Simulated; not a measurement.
# Sn2TeS (ordered alloy on rocksalt lattice): optics inputs, tried as typed

Does this optics input for Sn2TeS (ordered alloy on rocksalt lattice) end well? It is run as it stands.

Program: an electronic-structure code. Level of theory: plane waves, PAW; settings as the input shows. These are calculated values, not measurements.

3 further runs of the same task are left out: 3 that didn't finish.

## 1. The starting structure

It takes space group R-3m (No. 166, trigonal). Conventional cell: a = 4.314 Å, b = 4.314 Å, c = 20.933 Å, α = 90.00°, β = 90.00°, γ = 120.00°. S (site symmetry -3m) is surrounded by 6 Sn at 2.94 Å. Around Te (site symmetry -3m) lie 6 Sn at 3.15 Å. Around Sn (site symmetry 3m) lie 3 S at 2.94 Å and 3 Te at 3.15 Å.

Coordinates:

```xyz
4
Lattice="2.1568 1.2453 6.9778 -2.1568 1.2453 6.9778 0.0000 -2.4905 6.9778" Properties=species:S:1:pos:R:3 pbc="T T T"
S     2.1568    1.2453    6.9778
Te    0.0000    0.0000   10.4667
Sn    0.0000    0.0000    5.4207
Sn    0.0000    0.0000   15.5126
```

The cell was relaxed beforehand with r2SCAN; those runs aren't shown. No run includes spin-orbit coupling, which matters for Sn, Te.

For scale, an earlier run with the standard settings (PBE, 6×6×6, gaussian width 0.1 eV, scissors 0 eV) gave tallest peak of ε₂: 63.6 at 1.80 eV.

## 2. Input 1

input.yaml reads:

```yaml
crystal:
  lattice:
    - [2.156838712, 1.2452514109, 6.9777881991]
    - [-2.156838712, 1.2452514109, 6.9777881991]
    - [0.0, -2.4905028219, 6.9777881991]
  atoms:
    - { symbol: S, position: [1.0, 0.0, 0.0] }
    - { symbol: Te, position: [0.5, 0.5, 0.5] }
    - { symbol: Sn, position: [0.2589523544, 0.2589523544, 0.2589523544] }
    - { symbol: Sn, position: [0.7410476456, 0.7410476456, 0.7410476456] }
kpoints:
  mp_grid: { grid: [6, 6, 6] }
hamiltonian:
  xc: r2scan
scf:
  occupations: { method: fermi_dirac, width: 0.02 }
output:
  optics:
    e_range: [0, 12]
    de: 0.05
    sigma: 0.1
    bands: { spectra_wanted_up_to: 12 }
  write_density: true
  write_potential: true
  elf: true
  volumetric_format: npy
```

Started as:

```
dft run input.yaml --threads 4 --pin off --max-ram 3686MiB --backend cpu --events-out ev --progress --plain --runs-dir out
```

What it wrote:

```text
Warning: RAYON_NUM_THREADS=4 ignored (pool sized by the plan → 4); use --threads N
basis.fft_grid_basis auto: the FFT boxes are laid along the combinations [[1, -1, 0], [0, 1, 0], [0, -1, 1]] of the cell's own vectors, 4.314, 7.409 and 4.314 Å long. The dense box has 32×60×32 points. Along the cell's own vectors, as sized, it would have 60×60×60, 3.52 times as many. Of the 12 symmetry operations that the crystal satisfies within crystal.symmetry.tolerance (time reversal apart; of a slab, those that keep its plane) the dense box along the cell's own vectors carries 12, and the one as laid loses 8 of those. basis.fft_grid_basis: typed keeps the cell's own vectors: state it where this run's energies or levels are differenced outside the engine with another run's, or held beside a run that keeps those vectors. Those combinations have planes normal to reciprocal vector 3, as the cell's own vectors have. Each planar average written beside output.write_density, output.write_potential has a row for each plane of the box: 32. The volumetric files lie along those combinations, not along the cell's own vectors: a cube or XSF file states them, and fields.json those of NumPy files.
Engine: dft, aarch64-unknown-linux-gnu
Pseudopotentials: kind: paw
Pseudopotential: S, paw, valence charge 6, recommended cutoff 500 eV (meta_gga), S.paw
Pseudopotential: Te, paw, valence charge 16, recommended cutoff 500 eV (meta_gga), Te.paw
Pseudopotential: Sn, paw, valence charge 14, recommended cutoff 500 eV (meta_gga), Sn.paw
Functional definition: r2SCAN
  parameter k0 = 0.174
  parameter k1 = 0.065
  parameter a1 = 4.9479
  exchange = r2scan_x(k0 = k0, k1 = k1, a1 = a1)
  correlation = r2scan_c
Crystal: 4 atoms, lattice volume = 112.446 Å³
Basis set: ecut = 500 eV, 2875 PW (Γ), FFT grids on a1−a2, a2, −a2+a3, exchange–correlation on 128×240×128 points (64 copies of the dense FFT grid, shifted against one another)
Bands: 30, of which v1, the nominal top of the filled ones, is band 25 counted from 1 (24 counted from 0)
Symmetry: 12 space group operations
Space group: R-3m (ITA 166), of the structure as read, at distance tolerance 4.8e-5 Å
k-points: 32 of 216
Non-local potential: S, projectors of the file, l = 0: 2, l = 1: 2, l = 2: 2
Non-local potential: Te, projectors of the file, l = 0: 2, l = 1: 2, l = 2: 2, l = 3: 2
Non-local potential: Sn, projectors of the file, l = 0: 2, l = 1: 2, l = 2: 2, l = 3: 2
PAW form: soft (Blöchl's): semilocal exchange-correlation on the pseudo side does not see the compensation charge
PAW frozen core: S, regenerated for the run's functional (the file was generated under x = pbe(κ = 0.804, μ = 0.2195149727645171), c = pbe(β = 0.06672455060314922))
PAW frozen core: Te, regenerated for the run's functional (the file was generated under x = pbe(κ = 0.804, μ = 0.2195149727645171), c = pbe(β = 0.06672455060314922))
PAW frozen core: Sn, regenerated for the run's functional (the file was generated under x = pbe(κ = 0.804, μ = 0.2195149727645171), c = pbe(β = 0.06672455060314922))
PAW one-centre angular grid: S, 302 points (default); XC on 160 Gauss nodes
PAW one-centre angular grid: Te, 590 points (default); XC on 160 Gauss nodes
PAW one-centre angular grid: Sn, 590 points (default); XC on 249 of its mesh's 2787 points in the sphere
Initial density: superposition of atomic densities (neutral atoms: chi_scale 0, normalization atom), corrected by the library's trained network
Initial wavefunctions: pseudopotential atomic-orbital guess
Functional: x = r2scan, c = r2scan; τ floored in thin density (d = 2e-4 eV/Å³)
SCF iter   1: F=—  HF=-19979.119661 eV  |F-HF|=—  |Δ(HF+E_count)|=         —  Δρ=4.18e-3  dr2=1.40e-2  dr2_τ=2.20e-3  ethr=1.77e-3  ⟨swp⟩=7.9  Hψ=4597  notcnv=0
preconditioner: auto → Resta (q_TF=auto, 2.384 Å⁻¹)  ε∞=4.4  [insulator: Δε(μ)=0.067 eV  Ē_g=8.468 eV  σ=0.020 eV  W_gap=0.64  n_scr=28 (ndim 8)  ℏωp=15.7 eV  f_vac=0.002  D(μ)=0.21/eV (n_scr^D=0)  ε∞_Penn≈4.4]
SCF iter   2: F=—  HF=-19979.139537 eV  |F-HF|=—  |Δ(HF+E_count)|=   1.99e-2  Δρ=2.14e-3  dr2=4.41e-3  dr2_τ=5.84e-5  ethr=2.80e-5  ⟨swp⟩=2.9  Hψ=2052  notcnv=0  defer=26
preconditioner: auto → Kerker (q_TF=auto, 2.384 Å⁻¹)  [metal: Δε(μ)=0.047 eV  Ē_g=8.461 eV  σ=0.020 eV  W_gap=0.47  n_scr=28 (ndim 8)  ℏωp=15.7 eV  f_vac=0.002  D(μ)=0.28/eV (n_scr^D=0)]
SCF iter   3: F=—  HF=-19979.139617 eV  |F-HF|=—  |Δ(HF+E_count)|=   7.93e-5  Δρ=7.35e-4  dr2=6.13e-4  dr2_τ=1.41e-5  ethr=8.82e-6  ⟨swp⟩=2.1  Hψ=1220  notcnv=0  defer=26
SCF iter   4: F=—  HF=-19979.139625 eV  |F-HF|=—  |Δ(HF+E_count)|=   8.65e-6  Δρ=1.64e-4  dr2=6.85e-5  dr2_τ=2.39e-6  ethr=1.23e-6  ⟨swp⟩=2.5  Hψ=1440  notcnv=0  defer=26
SCF iter   5: F=—  HF=-19979.139630 eV  |F-HF|=—  |Δ(HF+E_count)|=   4.50e-6  Δρ=6.50e-5  dr2=1.09e-5  dr2_τ=4.78e-8  ethr=1.37e-7  ⟨swp⟩=2.3  Hψ=1163  notcnv=0  defer=26
SCF iter   6: F=—  HF=-19979.139632 eV  |F-HF|=—  |Δ(HF+E_count)|=   1.59e-6  Δρ=1.66e-5  dr2=8.61e-7  dr2_τ=1.07e-8  ethr=2.17e-8  ⟨swp⟩=3.0  Hψ=1579  notcnv=0  defer=26
SCF iter   7: F=—  HF=-19979.139630 eV  |F-HF|=—  |Δ(HF+E_count)|=   1.29e-6  Δρ=7.56e-6  dr2=1.34e-7  dr2_τ=9.26e-10  ethr=1.72e-9  ⟨swp⟩=2.0  Hψ=1710  notcnv=0  defer=26
SCF iter   8: F=—  HF=-19979.139630 eV  |F-HF|=—  |Δ(HF+E_count)|=   9.82e-9  Δρ=1.98e-6  dr2=8.62e-9  dr2_τ=1.06e-10  ethr=2.68e-10  ⟨swp⟩=3.0  Hψ=1730  notcnv=0  defer=26
SCF iter   9: F=—  HF=-19979.139630 eV  |F-HF|=—  |Δ(HF+E_count)|=   2.02e-9  Δρ=5.77e-7  dr2=6.16e-10  dr2_τ=9.07e-12  ethr=1.72e-11  ⟨swp⟩=2.0  Hψ=1245  notcnv=0  defer=26
SCF iter  10: F=—  HF=-19979.139630 eV  |F-HF|=—  |Δ(HF+E_count)|=  1.53e-10  Δρ=2.29e-7  dr2=9.27e-11  dr2_τ=5.36e-12  ethr=1.23e-12  ⟨swp⟩=2.0  Hψ=1570  notcnv=0  defer=26
SCF iter  11: F=-19979.139630 eV  HF=-19979.139630 eV  |F-HF|=0.00e0  |Δ(HF+E_count)|=  3.64e-12  Δρ=6.76e-8  dr2=5.78e-12  dr2_τ=2.36e-13  ethr=1.00e-12  ⟨swp⟩=6.7  Hψ=3373  notcnv=0
SCF 1 converged in 11 iterations: F = -19979.139630 eV  dr2 = 5.78e-12
NSCF: frozen V_eff on 32 k-points
Optics k sum: 0 of 32 k-points
[...]
```

Wall time 4 min (4 threads of Arm Neoverse N1, shared host).

The run hit its time limit.

## 3. Summary

```tsv
input	settings	ended	time
1	r2SCAN, 6×6×6, gaussian width 0.1 eV, scissors 0 eV	out of time	4 min
```

In words: 1 out of time. No run passed without a fault or warning, so no result is quoted.
